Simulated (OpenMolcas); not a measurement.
**Nb⁴⁺ among point charges: CASSCF and CASPT2 levels and susceptibility**

How does a field of 6 point charges split the states of Nb⁴⁺, and what χT follows?

Program: OpenMolcas 26.06. Level of theory: state-averaged CASSCF and CASPT2, spin-orbit coupling by RASSI with atomic mean-field integrals. These are calculated values, not measurements, unless marked.

## 1. Starting point

| Item | Value |
| --- | --- |
| Species | Nb⁴⁺ (niobium, Z = 41, 37 electrons) |
| Basis | ANO-RCC-VTZP [7s6p4d2f1g], 68 functions |
| Scalar Hamiltonian | DKH2, point nucleus |
| Inactive shells | 1s 2s 2p 3s 3p 3d 4s 4p |
| Active space | 1 electron in 5 orbitals (4d) |
| Some configurations of this space | 4d |
| Orbitals | optimised for each spin and parity, averaged over all roots |

Outer shells as boxes (Hund's rule):

4d
```
4d [↑ ][  ][  ][  ][  ]
```

The ion sits among 6 point charges of -1.7 e arranged as a trigonal prism (D3h), 2.17 Å from the ion, with a polar angle of 57.4° against the regular 49.1°.

The work runs as a chain of OpenMolcas steps in one folder; each step below is one input file. Labels, J, g values, rates, χT and fits are worked out afterwards by a script from the matrices that RASSI stores.

## 2. Basis and integrals

a.inp reads:

```
&GATEWAY
Coord
1

Nb 0.0 0.0 0.0
Basis=ANO-RCC-VTZP
Group=NoSym
NoMove
AngMom=0.0 0.0 0.0
AMFI
XField
6 Angstrom 0
1.829080 0.000000 1.167633 -1.700000
-0.914540 1.584030 1.167633 -1.700000
-0.914540 -1.584030 1.167633 -1.700000
1.829080 0.000000 -1.167633 -1.700000
-0.914540 1.584030 -1.167633 -1.700000
-0.914540 -1.584030 -1.167633 -1.700000
&SEWARD
```

Run with:

```console
$ OMP_NUM_THREADS=1 MOLCAS_MEM=1689 MOLCAS_PROJECT=a pymolcas a.inp > a.log
```

What it wrote:

```text
Basis set label: NB.ANO-RCC...7S6P4D2F1G.

      Electronic valence basis set:
      ------------------
      Associated Effective Charge  41.000000 au
      Associated Actual Charge     41.000000 au
      Nuclear Model: Point charge

      Shell  nPrim  nBasis  Cartesian Spherical Contaminant
         s      21       7        X
         p      18       6        X
         d      13       4                 X
         f       6       2                 X
         g       4       1                 X
                  Relativistic Douglas-Kroll-Hess integrals:
                    - DKH order of Hamiltonian: 2
                    - DKH order of Properties : 0
                  Atomic mean-field integrals
```

## 3. Reference wave functions, doublets, 5 roots

a.inp reads:

```
&RASSCF
FileOrb=start.orb
Symmetry=1
Spin=2
nActEl=1 0 0
Inactive=18
Ras2=5
CIRoot=5 5 1
SDav=5
CIMx=300
Iter=120 100
PrWF=0.3
OrbListing=Nothing
MaxOrb=0
>>> COPY $Project.JobIph JOB001
```

start.orb holds the contracted functions of the basis, ordered by shell, or the orbitals of the step before.

What it wrote, shortened:

```text
[...]
      Number of active orbitals                  5
[...]
      Spin quantum number                      0.5
[...]
      Active orbitals                            5
[...]
      Number of CSFs                             5
      Number of root(s) required                 5
[...]
      Convergence after  9 iterations
[...]
      Natural orbitals and occupation numbers for root  1
      sym 1:   0.000000   0.000000   1.000000  -0.000000   0.000000
      Natural orbitals and occupation numbers for root  2
      sym 1:   1.000000   0.000000  -0.000000  -0.000000  -0.000000
      Natural orbitals and occupation numbers for root  3
      sym 1:  -0.000000   0.000000   0.000000   0.000000   1.000000
::    RASSCF root number  1 Total energy:  -3823.83396408
::    RASSCF root number  2 Total energy:  -3823.80789100
::    RASSCF root number  3 Total energy:  -3823.80789100
::    RASSCF root number  4 Total energy:  -3823.80669774
::    RASSCF root number  5 Total energy:  -3823.80669773
```

## 4. RASSI: spin-orbit coupling between the states

a.inp reads:

```
&RASSI
NrOfJobIphs=1 5
1 2 3 4 5
IphNames
JOB001
EJob
SpinOrbit
DIPRint=1.0
SOCoupling=1000.0
Subsets=2
Property=9
'ANGMOM' 1 'ANGMOM' 2 'ANGMOM' 3 'MLTPL  1' 1 'MLTPL  1' 2 'MLTPL  1' 3
'AMFI' 1 'AMFI' 2 'AMFI' 3
SOProperty=3
'ANGMOM' 1 'ANGMOM' 2 'ANGMOM' 3
```

Run with:

```console
$ OMP_NUM_THREADS=1 MOLCAS_MEM=1689 MOLCAS_PROJECT=a pymolcas a.inp > a.log
```

What it wrote, shortened:

```text
SPIN-FREE ENERGIES:
  (Shifted by EMIN (a.u.) =      -3823.8339640828)
 SF State       Relative EMIN(au)   Rel lowest level(eV)    D:o, cm**(-1)      L_eff
     1             0.0000000000        0.0000000000              0.0000         2.0
     2             0.0260730844        0.7094847708           5722.3806         2.0
     3             0.0260730863        0.7094848229           5722.3810         2.0
     4             0.0272663447        0.7419550365           5984.2709         2.0
     5             0.0272663486        0.7419551429           5984.2718         2.0
     Dipole printing threshold changed to   1.00000000E+00
[...]
Eigenvalues of complex Hamiltonian:
   -----------------------------------
  (Shifted by EMIN (a.u.) =      -3823.8339640828)
 SO State       Relative EMIN(au)   Rel lowest level(eV)    D:o, cm**(-1)     J-value
     1            -0.0005936629        0.0000000000              0.0000         1.9
     2            -0.0005936629        0.0000000000              0.0000         1.9
     3             0.0214613581        0.6001476950           4840.5176         0.8
     4             0.0214613581        0.6001476950           4840.5176         0.8
     5             0.0262060653        0.7292577551           5881.8605         2.0
     6             0.0262060653        0.7292577551           5881.8605         2.0
     7             0.0292494508        0.8120724927           6549.8064         1.2
     8             0.0292494508        0.8120724927           6549.8064         1.2
     9             0.0303556526        0.8421737786           6792.5896         2.1
    10             0.0303556526        0.8421737786           6792.5896         2.1
Weights of the five most important spin-orbit-free states for each spin-orbit state.
[...]
```

These steps: 2.5 s of run time, 1 thread of Arm Neoverse V2, shared host.

Spin-free states, with their symmetry labels:

| state | degeneracy | E (cm-1) | free-ion L (%) |
| --- | --- | --- | --- |
| 2A1 | 1 | 0 | D (100) |
| 2E | 2 | 5722 | D (100) |
| 2E | 2 | 5984 | D (100) |

With spin-orbit coupling:

```
E (cm-1)  Degeneracy  Label  2S+1               g
     0.0           2   E1/2     2  1.24 1.24 1.96
    4841           2   E3/2     2  0.00 0.00 2.28
    5882           2   E1/2     2  0.03 0.76 0.76
    6550           2   E1/2     2  0.00 0.00 5.95
    6793           2   E3/2     2  0.00 0.00 3.66
```

Labels of spin-orbit levels are those of the rotation subgroup (D3 for D3h). Principal g values are given for doublets only; a zero marks a field direction without first-order Zeeman splitting.

Powder χT (cm³ K/mol): 0.22 at 2 K, 0.22 at 5 K, 0.22 at 10 K, 0.22 at 20 K, 0.22 at 50 K, 0.23 at 100 K, 0.24 at 150 K, 0.25 at 200 K, 0.26 at 250 K, 0.27 at 300 K.

## 5. CASPT2: IPEA 0.25, imaginary shift 0.1 (closed shells correlated: 4s 4p)

a.inp reads:

```
>>> COPY JOB001 $Project.JobIph
&CASPT2
Multistate=5 1 2 3 4 5
NoMult
Frozen=14
IPEA=0.25
Imaginary=0.1
MaxIter=60
WThr=0.0 0.3 0.05
PrWF=0.5
NoMix
```

What it wrote:

```text
Orbital specifications:
      -----------------------

      Symmetry species                           1
                                                 a
      Frozen orbitals                           14
      Inactive orbitals                          4
      Active orbitals                            5
      Secondary orbitals                        45
      Deleted orbitals                           0
      Number of basis functions                 68
Type of calculation                        SS-CASPT2
      Fock operator                              state-specific
      IPEA shift                                 0.25
      Real shift                                 0.00
      Imaginary shift                            0.10
      The input orbitals will be transformed to quasi-canonical
Reference energy:       -3823.8339640828
      E2 (Non-variational):      -0.2242770887
      Shift correction:          -0.0000958888
      E2 (Variational):          -0.2243729775
      Total energy:           -3824.0583370603
      Residual norm:              0.0000002760
      Reference weight:           0.95809
      Contributions to the CASPT2 correlation energy
      Active & Virtual Only:         -0.0000000020
      One Inactive Excited:          -0.0476077628
      Two Inactive Excited:          -0.1766693239
Reference energy:       -3823.8078909984
      E2 (Non-variational):      -0.2247253242
      Shift correction:          -0.0000962440
      E2 (Variational):          -0.2248215682
      Total energy:           -3824.0327125666
      Residual norm:              0.0000003995
      Reference weight:           0.95798
      Contributions to the CASPT2 correlation energy
      Active & Virtual Only:          0.0000000004
      One Inactive Excited:          -0.0481038276
      Two Inactive Excited:          -0.1766214969
::    CASPT2 Root  1     Total energy:  -3824.05833706
::    CASPT2 Root  2     Total energy:  -3824.03271257
::    CASPT2 Root  3     Total energy:  -3824.03335784
::    CASPT2 Root  4     Total energy:  -3824.03155109
::    CASPT2 Root  5     Total energy:  -3824.03154943
```

Time for this run: 1.4 s (1 thread of Arm Neoverse V2, shared host).

SS-CASPT2: lowest energy less the reference's lowest, -0.2244 hartree; reference weights 0.958.

Spin-free states, with their symmetry labels:

| state | degeneracy | E (cm-1) | free-ion L (%) |
| --- | --- | --- | --- |
| 2A1 | 1 | 0 | D (100) |
| 2E | 2 | 5553 | D (100) |
| 2E | 2 | 5879 | D (100) |

With spin-orbit coupling:

| E (cm-1) | Degeneracy | Label | 2S+1 | g |
| --- | --- | --- | --- | --- |
| 0 | 2 | E1/2 | 2 | 1.22 1.22 1.96 |
| 4680 | 2 | E3/2 | 2 | 0.00 0.00 2.26 |
| 5780 | 2 | E1/2 | 2 | 0.03 0.78 0.78 |
| 6380 | 2 | E1/2 | 2 | 0.00 0.00 5.95 |
| 6680 | 2 | E3/2 | 2 | 0.00 0.00 3.68 |

Powder χT (cm³ K/mol): 0.21 at 2 K, 0.21 at 5 K, 0.22 at 10 K, 0.22 at 20 K, 0.22 at 50 K, 0.23 at 100 K, 0.24 at 150 K, 0.25 at 200 K, 0.26 at 250 K, 0.26 at 300 K.

## 6. The methods side by side

A. CASSCF
B. SS-CASPT2, IPEA 0.25, imaginary shift 0.1 (closed shells correlated: 4s 4p)

| method | ground state | first state of that spin (cm-1) | first gap with spin-orbit (cm-1) | χT at 300 K |
| --- | --- | --- | --- | --- |
| A | 2A1 | 2E 5722 | 4840.5 | 0.27 |
| B | 2A1 | 2E 5553 | 4683.7 | 0.26 |

## 7. Summary of results

```
                                            quantity                                                                        value
                                              method  SS-CASPT2, IPEA 0.25, imaginary shift 0.1 (closed shells correlated: 4s 4p)
                              spin-free ground state                                              2A1, 1-fold in its orbital part
first state of the same spin within the active space                                                              2E at 5550 cm⁻¹
                                        lowest level                                            2-fold E1/2, g = 1.22, 1.22, 1.96
                                          next level                                                                  4683.7 cm⁻¹
                                         χT at 300 K                                                               0.26 cm³ K/mol
                           effective moment at 300 K                                                                      1.45 μB
```

Cost by method:

| method | time of its own steps | time with the reference |
| --- | --- | --- |
| A. CASSCF | 2.5 s | 2.5 s |
| B. SS-CASPT2, IPEA 0.25, imaginary shift 0.1, +4s 4p | 1.4 s | 4 s |

Times are of one thread on a shared host.

The spin-free ground state (2A1) comes to 100 % from free-ion D terms and keeps the highest spin of the shell. χT at 300 K is 0.26, against 0.38 cm³ K/mol for the spin alone, so orbital moment lowers it. CASPT2 does not keep the components of a term degenerate, and the means are used. The field of point charges can differ much from that of real complexes. This is an electrostatic model: the charges have no orbitals.
